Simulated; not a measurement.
# Cd2TeO: how the settings move a single-point run

How sensitive is a single-point run of Cd2TeO to its settings? A reference run comes first, then six runs with altered input. The cell is built on a prototype (ordering on zincblende) and needn't be the phase found in nature.

Computed with an electronic-structure code (reference: DFT, PBE, plane waves, PAW, unless a step's input says otherwise).

2 further runs of the same task are left out: 2 that didn't finish.

### 1 The starting structure

Symmetry: R3m, No. 160, trigonal system. Conventional cell: a = 4.014 Å, b = 4.014 Å, c = 20.960 Å, α = 90.00°, β = 90.00°, γ = 120.00°. O (site symmetry 3m) has 4 Cd at 2.15 to 2.37 Å as nearest neighbours. Te (site symmetry 3m) has 4 Cd at 2.76 to 2.86 Å as nearest neighbours. Cd (site symmetry 3m) is surrounded by 3 O at 2.37 Å and 1 Te at 2.86 Å. Cd (site symmetry 3m) has 1 O at 2.15 Å and 3 Te at 2.76 Å as nearest neighbours.

Coordinates:

```cif
data_structure
_symmetry_space_group_name_H-M 'R3m:H'
_symmetry_Int_Tables_number 160
_cell_length_a 4.0136
_cell_length_b 4.0136
_cell_length_c 20.9598
_cell_angle_alpha 90.000
_cell_angle_beta 90.000
_cell_angle_gamma 120.000
_cell_volume 292.40
loop_
_atom_site_label
_atom_site_type_symbol
_atom_site_symmetry_multiplicity
_atom_site_Wyckoff_symbol
_atom_site_fract_x
_atom_site_fract_y
_atom_site_fract_z
_atom_site_occupancy
O1 O 3 a 0.00000 0.00000 0.00112 1
Te1 Te 3 a 0.33333 0.66667 0.16012 1
Cd1 Cd 3 a 0.33333 0.66667 0.02368 1
Cd2 Cd 3 a 0.66667 0.33333 0.23174 1
```

### 2 The reference run

input.yaml reads:

```yaml
crystal:
  lattice:
    - [2.0067969961, 1.1586247858, 6.9865969991]
    - [-2.0067969961, 1.1586247858, 6.9865969991]
    - [0.0, -2.3172495719, 6.9865969991]
  atoms:
    - { symbol: O, position: [-0.0011213644, -0.0011213644, -0.0011213644] }
    - { symbol: Te, position: [0.5065428938, 0.5065428938, 0.5065428938] }
    - { symbol: Cd, position: [0.642983046, 0.642983046, 0.642983046] }
    - { symbol: Cd, position: [0.1015954245, 0.1015954245, 0.1015954245] }
kpoints:
  mp_grid: { grid: [6, 6, 6] }
hamiltonian:
  xc: pbe
scf:
  occupations: { method: fermi_dirac, width: 0.02 }
  n_extra_bands: 5
output:
  forces: true
  stress: true
  eigenvalues: true
  write_density: true
  write_potential: true
  elf: true
  volumetric_format: npy
```

The run is started by

```console
dft run input.yaml --threads 4 --pin off --max-ram 3686MiB --backend cpu --events-out ev --progress --plain --runs-dir out
```

Standard output, cut to the lines that bear on the results:

```text
Warning: RAYON_NUM_THREADS=4 ignored (pool sized by the plan → 4); use --threads N
[...]
scf.n_extra_bands = 5 over 31 filled bands (N_el = 62.0): the run solves 36 bands
[...]
Pseudopotentials: kind: paw
Pseudopotential: O, paw, valence charge 6, recommended cutoff 420 eV (normal), O.paw
Pseudopotential: Te, paw, valence charge 16, recommended cutoff 420 eV (normal), Te.paw
Pseudopotential: Cd, paw, valence charge 20, recommended cutoff 420 eV (normal), Cd.paw
Functional definition: PBE
[...]
Crystal: 4 atoms, lattice volume = 97.468 Å³
Basis set: ecut = 420 eV, 1931 PW (Γ), FFT grids on a1−a2, a2, −a2+a3, exchange–correlation on 54×100×54 points (8 copies of the dense FFT grid, shifted against one another)
Bands: 36, of which v1, the nominal top of the filled ones, is band 31 counted from 1 (30 counted from 0)
Symmetry: 6 space group operations
Space group: R3m (ITA 160), of the structure as read, at distance tolerance 4.6e-5 Å
k-points: 32 of 216 (time reversal used)
[...]
SCF iter   1: F=—  HF=-24055.818140 eV  |F-HF|=—  |Δ(HF+E_count)|=         —  Δρ=2.11e-3  dr2=6.89e-3  ethr=1.77e-3  ⟨swp⟩=6.8  Hψ=4579  notcnv=0
[...]
SCF iter   7: F=-24055.818239 eV  HF=-24055.818239 eV  |F-HF|=2.81e-8  |Δ(HF+E_count)|=   1.76e-9  Δρ=6.65e-6  dr2=3.79e-8  ethr=1.61e-10  ⟨swp⟩=12.2  Hψ=7980  notcnv=0
[...]
SCF converged after 7 iterations
Free energy (F): -24055.818239 eV
[...]
E sigma→0 (E₀):  -24055.816430 eV
Entropy (-TS):   -0.003617 eV (-0.904 meV/atom)
Fermi energy:    9.218931 eV
[...]
--- Forces (eV/Å), atoms counted from 1 ---
  atom   1  O      0.00000000     0.00000000    -0.09856578
  atom   2  Te     0.00000000    -0.00000000     0.08940748
  atom   3  Cd     0.00000000     0.00000000    -0.01771571
  atom   4  Cd     0.00000000    -0.00000000     0.02698994
[...]
--- Stress (GPa, compression-positive) ---
        1.682383       0.000000       0.000000
        0.000000       1.682383      -0.000000
        0.000000      -0.000000       2.262536
  P = ⅓ Tr σ = 1.8758 GPa (18.758 kbar)
--- Band table (eV; the first three rows and the last of 32) ---
[...]
```

Run time: 3.1 s. Hardware: 4 threads of Arm Neoverse V2, shared host; peak memory 0.43 GiB.

### 3 Changed: occupations.width 0.5

Changes to input.yaml since step 2:

```diff
@@ -15,3 +15,3 @@
 scf:
-  occupations: { method: fermi_dirac, width: 0.02 }
+  occupations: { method: fermi_dirac, width: 0.5 }
   n_extra_bands: 5
@@ -21,5 +21 @@
   eigenvalues: true
-  write_density: true
-  write_potential: true
-  elf: true
-  volumetric_format: npy
```

The run is started by

```console
dft run input.yaml --threads 4 --pin off --max-ram 3686MiB --backend cpu --events-out ev --progress --plain --runs-dir out
```

Standard output, cut to the lines that bear on the results:

```text
Warning: RAYON_NUM_THREADS=4 ignored (pool sized by the plan → 4); use --threads N
[...]
scf.n_extra_bands = 5 over 31 filled bands (N_el = 62.0): the run solves 36 bands
[...]
[... 5 set-up lines as earlier in the session ...]
[...]
Crystal: 4 atoms, lattice volume = 97.468 Å³
Basis set: ecut = 420 eV, 1931 PW (Γ), FFT grids on a1−a3, a2−a3, a3, exchange–correlation on 54×54×100 points (8 copies of the dense FFT grid, shifted against one another)
Bands: 36, of which v1, the nominal top of the filled ones, is band 31 counted from 1 (30 counted from 0)
[... 1 set-up line as earlier in the session ...]
[...]
SCF iter   1: F=—  HF=-24056.216809 eV  |F-HF|=—  |Δ(HF+E_count)|=         —  Δρ=3.76e-3  dr2=8.50e-2  ethr=1.77e-3  ⟨swp⟩=5.4  Hψ=4117  notcnv=0
[...]
SCF iter   7: F=-24056.200049 eV  HF=-24056.200049 eV  |F-HF|=6.78e-9  |Δ(HF+E_count)|=   6.23e-8  Δρ=4.48e-6  dr2=1.94e-8  ethr=1.61e-10  ⟨swp⟩=7.1  Hψ=5219  notcnv=0
[...]
SCF converged after 7 iterations
Free energy (F): -24056.200049 eV
[...]
E sigma→0 (E₀):  -24055.787493 eV
Entropy (-TS):   -0.825113 eV (-206.278 meV/atom)
Fermi energy:    9.298034 eV
[...]
--- Forces (eV/Å), atoms counted from 1 ---
  atom   1  O      0.00000000     0.00000000    -0.11258880
  atom   2  Te     0.00000000    -0.00000000     0.29509364
  atom   3  Cd     0.00000000    -0.00000000     0.18158879
  atom   4  Cd     0.00000000     0.00000000    -0.36418425
[...]
--- Stress (GPa, compression-positive) ---
        1.941408       0.000000       0.000000
        0.000000       1.941408      -0.000000
        0.000000      -0.000000       3.522932
  P = ⅓ Tr σ = 2.4686 GPa (24.686 kbar)
--- Band table (eV; the first three rows and the last of 32) ---
[...]
```

Run time: 2.2 s. Hardware: 4 threads of Arm Neoverse V2, shared host; peak memory 0.41 GiB.

Changing the smearing moves the energy by +7.2 meV/atom (σ→0 values), and the pressure goes from 1.9 to 2.5 GPa and the largest force goes from 0.10 to 0.36 eV/Å.

### 4 Changed: occupations.method tetrahedron, width left out

Changes to input.yaml since step 2:

```diff
@@ -15,3 +15,3 @@
 scf:
-  occupations: { method: fermi_dirac, width: 0.02 }
+  occupations: { method: tetrahedron }
   n_extra_bands: 5
@@ -21,5 +21 @@
   eigenvalues: true
-  write_density: true
-  write_potential: true
-  elf: true
-  volumetric_format: npy
```

The run is started by

```console
dft run input.yaml --threads 4 --pin off --max-ram 3686MiB --backend cpu --events-out ev --progress --plain --runs-dir out
```

Standard output, cut to the lines that bear on the results:

```text
Warning: output.forces, output.stress, relax.cell or npt_langevin: where a Kohn–Sham band that disperses or a degenerate level is filled in part under the method tetrahedron, the forces or the stress that this run publishes need not agree with its energy (scf.occupations.method in the [...]
Warning: RAYON_NUM_THREADS=4 ignored (pool sized by the plan → 4); use --threads N
[...]
scf.n_extra_bands = 5 over 31 filled bands (N_el = 62.0): the run solves 36 bands
[...]
[... 5 set-up lines as earlier in the session ...]
[...]
Crystal: 4 atoms, lattice volume = 97.468 Å³
Basis set: ecut = 420 eV, 1931 PW (Γ), FFT grids on a1−a3, a2−a3, a3, exchange–correlation on 54×54×100 points (8 copies of the dense FFT grid, shifted against one another)
[...]
SCF iter   8: F=-24055.820959 eV  HF=-24055.820959 eV  |F-HF|=2.59e-8  |Δ(HF+E_count)|=   3.08e-6  Δρ=5.82e-6  dr2=4.55e-8  ethr=1.61e-10  ⟨swp⟩=5.9  Hψ=4180  notcnv=0
[...]
SCF converged after 8 iterations
Stability not checked: this state was not tested for a lower state beside it, because cold or Methfessel-Paxton smearing, or corrected tetrahedra, fill the levels in a way that the test cannot read (fill_not_monotonic; see scf.lower_state_search)
Free energy (F): -24055.820959 eV
[...]
E sigma→0 (E₀):  -24055.820959 eV
Entropy (-TS):   -0.000967 eV (-0.242 meV/atom)
Fermi energy:    9.296603 eV
[...]
--- Forces (eV/Å), atoms counted from 1 ---
  atom   1  O      0.00000000     0.00000000    -0.09765214
  atom   2  Te     0.00000000    -0.00000000     0.08620426
  atom   3  Cd     0.00000000     0.00000000    -0.01393404
  atom   4  Cd     0.00000000    -0.00000000     0.02541075
[...]
--- Stress (GPa, compression-positive) ---
        1.662851       0.000000       0.000000
        0.000000       1.662851      -0.000000
        0.000000      -0.000000       2.301821
  P = ⅓ Tr σ = 1.8758 GPa (18.758 kbar)
--- Band table (eV; the first three rows and the last of 32) ---
[...]
```

It took 2.2 s on 4 threads of Arm Neoverse V2, shared host; peak memory 0.4 GiB.

Changing the smearing moves the energy by -1.1 meV/atom (σ→0 values).

### 5 Changed: occupations.width 0.001

Changes to input.yaml since step 2:

```diff
@@ -15,3 +15,3 @@
 scf:
-  occupations: { method: fermi_dirac, width: 0.02 }
+  occupations: { method: fermi_dirac, width: 0.001 }
   n_extra_bands: 5
@@ -21,5 +21 @@
   eigenvalues: true
-  write_density: true
-  write_potential: true
-  elf: true
-  volumetric_format: npy
```

The run is started by

```console
dft run input.yaml --threads 4 --pin off --max-ram 3686MiB --backend cpu --events-out ev --progress --plain --runs-dir out
```

Standard output, cut to the lines that bear on the results:

```text
Warning: RAYON_NUM_THREADS=4 ignored (pool sized by the plan → 4); use --threads N
[...]
scf.n_extra_bands = 5 over 31 filled bands (N_el = 62.0): the run solves 36 bands
[...]
[... 5 set-up lines as earlier in the session ...]
[...]
Crystal: 4 atoms, lattice volume = 97.468 Å³
Basis set: ecut = 420 eV, 1931 PW (Γ), FFT grids on a1−a3, a2−a3, a3, exchange–correlation on 54×54×100 points (8 copies of the dense FFT grid, shifted against one another)
Bands: 36, of which v1, the nominal top of the filled ones, is band 31 counted from 1 (30 counted from 0)
[... 1 set-up line as earlier in the session ...]
[...]
SCF iter   1: F=—  HF=-24055.816097 eV  |F-HF|=—  |Δ(HF+E_count)|=         —  Δρ=2.22e-3  dr2=8.28e-3  ethr=1.77e-3  ⟨swp⟩=6.8  Hψ=4577  notcnv=0
[...]
SCF iter  16: F=-24055.815564 eV  HF=-24055.815564 eV  |F-HF|=1.82e-8  |Δ(HF+E_count)|=   3.76e-8  Δρ=3.14e-6  dr2=2.33e-8  ethr=1.61e-10  ⟨swp⟩=7.1  Hψ=4391  notcnv=0
[...]
SCF converged after 16 iterations
Free energy (F): -24055.815564 eV
[...]
E sigma→0 (E₀):  -24055.815518 eV
Entropy (-TS):   -0.000093 eV (-0.023 meV/atom)
Fermi energy:    9.225032 eV
[...]
--- Forces (eV/Å), atoms counted from 1 ---
  atom   1  O      0.00000000     0.00000000    -0.09968649
  atom   2  Te    -0.00000000    -0.00000000     0.08340912
  atom   3  Cd     0.00000000     0.00000000    -0.03931575
  atom   4  Cd     0.00000000    -0.00000000     0.05570449
[...]
--- Stress (GPa, compression-positive) ---
        1.746011       0.000000       0.000000
        0.000000       1.746011      -0.000000
        0.000000      -0.000000       2.151568
  P = ⅓ Tr σ = 1.8812 GPa (18.812 kbar)
--- Band table (eV; the first three rows and the last of 32) ---
[...]
```

Run time: 3.3 s. Hardware: 4 threads of Arm Neoverse V2, shared host; peak memory 0.41 GiB.

Changing the smearing hardly moves the energy: +0.2 meV/atom.

### 6 Variant: dispersion d3bj

Changes to input.yaml since step 2:

```diff
@@ -14,2 +14,3 @@
   xc: pbe
+  dispersion: d3bj
 scf:
@@ -21,5 +22 @@
   eigenvalues: true
-  write_density: true
-  write_potential: true
-  elf: true
-  volumetric_format: npy
```

The run is started by

```console
dft run input.yaml --threads 4 --pin off --max-ram 3686MiB --backend cpu --events-out ev --progress --plain --runs-dir out
```

Standard output, cut to the lines that bear on the results:

```text
Warning: RAYON_NUM_THREADS=4 ignored (pool sized by the plan → 4); use --threads N
[...]
scf.n_extra_bands = 5 over 31 filled bands (N_el = 62.0): the run solves 36 bands
[...]
[... 5 set-up lines as earlier in the session ...]
[...]
Crystal: 4 atoms, lattice volume = 97.468 Å³
Basis set: ecut = 420 eV, 1931 PW (Γ), FFT grids on a1−a3, a2−a3, a3, exchange–correlation on 54×54×100 points (8 copies of the dense FFT grid, shifted against one another)
Bands: 36, of which v1, the nominal top of the filled ones, is band 31 counted from 1 (30 counted from 0)
[... 1 set-up line as earlier in the session ...]
[...]
SCF iter   1: F=—  HF=-24057.011839 eV  |F-HF|=—  |Δ(HF+E_count)|=         —  Δρ=2.11e-3  dr2=6.89e-3  ethr=1.77e-3  ⟨swp⟩=6.7  Hψ=4572  notcnv=0
[...]
SCF iter   7: F=-24057.011980 eV  HF=-24057.011980 eV  |F-HF|=2.81e-8  |Δ(HF+E_count)|=   2.02e-9  Δρ=6.64e-6  dr2=3.79e-8  ethr=1.61e-10  ⟨swp⟩=8.2  Hψ=4625  notcnv=0
[...]
SCF converged after 7 iterations
Free energy (F): -24057.011980 eV
[...]
E sigma→0 (E₀):  -24057.010171 eV
Entropy (-TS):   -0.003617 eV (-0.904 meV/atom)
Fermi energy:    9.218931 eV
[...]
--- Forces (eV/Å), atoms counted from 1 ---
  atom   1  O     -0.00000000     0.00000000    -0.09596324
  atom   2  Te    -0.00000000    -0.00000000     0.09067240
  atom   3  Cd     0.00000000     0.00000000    -0.02090410
  atom   4  Cd     0.00000000    -0.00000000     0.02629528
[...]
--- Stress (GPa, compression-positive) ---
       -0.413170       0.000000      -0.000000
        0.000000      -0.413170      -0.000000
        0.000000      -0.000000       0.156774
  P = ⅓ Tr σ = -0.2232 GPa (-2.232 kbar)
--- Band table (eV; the first three rows and the last of 32) ---
[...]
```

Run time: 2.1 s. Hardware: 4 threads of Arm Neoverse V2, shared host; peak memory 0.41 GiB.

The energy moves by -298.4 meV/atom, nearly all of it the dispersion term itself (-298.4 meV/atom); that offset belongs to the model and is no gain or loss of stability; the pressure goes from 1.9 to -0.2 GPa.

### 7 Changing settings: ecutwfc 250

Changes to input.yaml since step 2:

```diff
@@ -21,5 +21,3 @@
   eigenvalues: true
-  write_density: true
-  write_potential: true
-  elf: true
-  volumetric_format: npy
+basis:
+  ecutwfc: 250
```

The run is started by

```console
dft run input.yaml --threads 4 --pin off --max-ram 3686MiB --backend cpu --events-out ev --progress --plain --runs-dir out
```

Standard output, cut to the lines that bear on the results:

```text
Warning: basis.ecutwfc = 250 eV is below the records' recommended 420 eV, and the density's cutoff is lower with it unless basis.ecutrho_ratio is high enough to keep the records' density cutoff: compare with a run at a higher cutoff
Warning: RAYON_NUM_THREADS=4 ignored (pool sized by the plan → 4); use --threads N
[...]
scf.n_extra_bands = 5 over 31 filled bands (N_el = 62.0): the run solves 36 bands
[...]
[... 5 set-up lines as earlier in the session ...]
[...]
Crystal: 4 atoms, lattice volume = 97.468 Å³
Basis set: ecut = 250 eV, 865 PW (Γ), FFT grids on a1−a3, a2−a3, a3, exchange–correlation on 48×48×80 points (8 copies of the dense FFT grid, shifted against one another)
[...]
[... 2 set-up lines as earlier in the session ...]
k-points: 32 of 216 (time reversal used)
[...]
SCF iter   1: F=—  HF=-24050.147077 eV  |F-HF|=—  |Δ(HF+E_count)|=         —  Δρ=3.86e-2  dr2=6.50e-1  ethr=1.77e-3  ⟨swp⟩=6.2  Hψ=4300  notcnv=0
[...]
SCF iter   8: F=-24049.932853 eV  HF=-24049.932853 eV  |F-HF|=2.69e-9  |Δ(HF+E_count)|=   8.00e-8  Δρ=9.65e-6  dr2=6.94e-8  ethr=1.61e-10  ⟨swp⟩=6.1  Hψ=4859  notcnv=0
[...]
SCF converged after 8 iterations
Free energy (F): -24049.932853 eV
[...]
E sigma→0 (E₀):  -24049.930967 eV
Entropy (-TS):   -0.003772 eV (-0.943 meV/atom)
Fermi energy:    9.211700 eV
[...]
--- Forces (eV/Å), atoms counted from 1 ---
  atom   1  O      0.00000000    -0.00000000     0.02737431
  atom   2  Te     0.00000000    -0.00000000     0.13661692
  atom   3  Cd     0.00000000    -0.00000000     0.05872160
  atom   4  Cd     0.00000000     0.00000000    -0.22272404
[...]
--- Stress (GPa, compression-positive) ---
        1.775834       0.000000       0.000000
        0.000000       1.775834      -0.000000
        0.000000      -0.000000       1.975267
  P = ⅓ Tr σ = 1.8423 GPa (18.423 kbar)
--- Band table (eV; the first three rows and the last of 32) ---
[...]
```

Run time: 1.3 s. Hardware: 4 threads of Arm Neoverse V2, shared host; peak memory 0.34 GiB.

Changing the cutoff moves the energy by +1.47 eV/atom, and the largest force goes from 0.10 to 0.22 eV/Å. The lower cutoff gives the higher energy: the smaller basis describes the state less well. The log warns that the cutoff is under what these potentials recommend, so the shift is basis error.

### 8 Changed: dispersion d4

Changes to input.yaml since step 2:

```diff
@@ -14,2 +14,3 @@
   xc: pbe
+  dispersion: d4
 scf:
@@ -21,5 +22 @@
   eigenvalues: true
-  write_density: true
-  write_potential: true
-  elf: true
-  volumetric_format: npy
```

The run is started by

```console
dft run input.yaml --threads 4 --pin off --max-ram 3686MiB --backend cpu --events-out ev --progress --plain --runs-dir out
```

Standard output, cut to the lines that bear on the results:

```text
Warning: RAYON_NUM_THREADS=4 ignored (pool sized by the plan → 4); use --threads N
[...]
scf.n_extra_bands = 5 over 31 filled bands (N_el = 62.0): the run solves 36 bands
[...]
[... 5 set-up lines as earlier in the session ...]
[...]
Crystal: 4 atoms, lattice volume = 97.468 Å³
Basis set: ecut = 420 eV, 1931 PW (Γ), FFT grids on a1−a3, a2−a3, a3, exchange–correlation on 54×54×100 points (8 copies of the dense FFT grid, shifted against one another)
Bands: 36, of which v1, the nominal top of the filled ones, is band 31 counted from 1 (30 counted from 0)
[... 1 set-up line as earlier in the session ...]
[...]
SCF iter   1: F=—  HF=-24057.076144 eV  |F-HF|=—  |Δ(HF+E_count)|=         —  Δρ=2.11e-3  dr2=6.89e-3  ethr=1.77e-3  ⟨swp⟩=6.7  Hψ=4572  notcnv=0
[...]
SCF iter   7: F=-24057.076285 eV  HF=-24057.076285 eV  |F-HF|=2.81e-8  |Δ(HF+E_count)|=   2.02e-9  Δρ=6.64e-6  dr2=3.79e-8  ethr=1.61e-10  ⟨swp⟩=8.2  Hψ=4625  notcnv=0
[...]
SCF converged after 7 iterations
Free energy (F): -24057.076285 eV
[...]
E sigma→0 (E₀):  -24057.074476 eV
Entropy (-TS):   -0.003617 eV (-0.904 meV/atom)
Fermi energy:    9.218931 eV
[...]
--- Forces (eV/Å), atoms counted from 1 ---
  atom   1  O     -0.00000000     0.00000000    -0.08665027
  atom   2  Te     0.00000000    -0.00000000     0.08857303
  atom   3  Cd     0.00000000     0.00000000    -0.02062061
  atom   4  Cd     0.00000000    -0.00000000     0.01879818
[...]
--- Stress (GPa, compression-positive) ---
       -0.434725       0.000000      -0.000000
        0.000000      -0.434725      -0.000000
       -0.000000      -0.000000       0.081180
  P = ⅓ Tr σ = -0.2628 GPa (-2.628 kbar)
--- Band table (eV; the first three rows and the last of 32) ---
[...]
```

It took 2.1 s on 4 threads of Arm Neoverse V2, shared host; peak memory 0.41 GiB.

The energy moves by -314.5 meV/atom, nearly all of it the dispersion term itself (-314.5 meV/atom); that offset belongs to the model and is no gain or loss of stability; the pressure goes from 1.9 to -0.3 GPa.

### 9 Comparison

| run | ending | energy change | pressure (GPa) | gap (eV) | force (eV/Å) | cycles | time |
| --- | --- | --- | --- | --- | --- | --- | --- |
| reference | converged | 0 | 1.9 | 0.00 | 0.10 | 7 | 3.1 s |
| 1: occupations.width 0.5 | converged | +7.2 meV/atom (σ→0) | 2.5 | 0.00 | 0.36 | 7 | 2.2 s |
| 2: occupations.method tetrahedron, width left out | converged | -1.1 meV/atom (σ→0) | 1.9 | 0.00 | 0.10 | 8 | 2.2 s |
| 3: occupations.width 0.001 | converged | +0.2 meV/atom (σ→0) | 1.9 | 0.00 | 0.10 | 16 | 3.3 s |
| 4: dispersion d3bj | converged | -298.4 meV/atom (offset of the dispersion model) | -0.2 | 0.00 | 0.10 | 7 | 2.1 s |
| 5: ecutwfc 250 | converged | +1.47 eV/atom | 1.8 | 0.00 | 0.22 | 8 | 1.3 s |
| 6: dispersion d4 | converged | -314.5 meV/atom (offset of the dispersion model) | -0.3 | 0.00 | 0.09 | 7 | 2.1 s |

Times don't compare one to one where runs were asked for different outputs or read a saved state (see the inputs); cycles may leave out searches for a lower state.

Residual by cycle in the longest SCF loop of each run; runs are numbered as in the table. The quantity is the density residual dr2, in eV.

| cycle | reference | run 1 | run 2 | run 3 | run 4 | run 5 | run 6 |
| --- | --- | --- | --- | --- | --- | --- | --- |
| 1 | 0.00689 | 0.085 | 0.00692 | 0.00828 | 0.00689 | 0.65 | 0.00689 |
| 2 | 0.00398 | 0.00469 | 0.00147 | 0.004 | 0.00398 | 1.72 | 0.00398 |
| 4 | 9.6e-6 | 2.5e-4 | 6.3e-5 | 6.6e-4 | 9.6e-6 | 0.00333 | 9.6e-6 |
| 5 | 3.2e-6 | 1.7e-5 | 1.9e-5 | 0.00228 | 3.2e-6 | 2.0e-4 | 3.2e-6 |
| 6 | 4.2e-7 | 3.9e-7 | 2.1e-6 | 3.9e-4 | 4.3e-7 | 4.0e-5 | 4.3e-7 |
| 8 | - | - | 4.5e-8 | 5.7e-5 | - | 6.9e-8 | - |
| 9 | - | - | - | 7.9e-6 | - | - | - |
| 11 | - | - | - | 2.9e-6 | - | - | - |
| 12 | - | - | - | 1.9e-6 | - | - | - |
| 13 | - | - | - | 1.3e-6 | - | - | - |
| 15 | - | - | - | 1.3e-6 | - | - | - |
| 16 | - | - | - | 2.3e-8 | - | - | - |

What this shows: Semilocal functionals close small gaps, so the missing gap need not be the real solid's. Run 5 ran under the cutoff that the potentials recommend, as the log warns, so basis error is mixed into its values, and swamps them where the cutoff is far short. Of the variants the dearest is «occupations.width 0.001» (3.3 s), the cheapest «ecutwfc 250» (1.3 s), on a shared host.
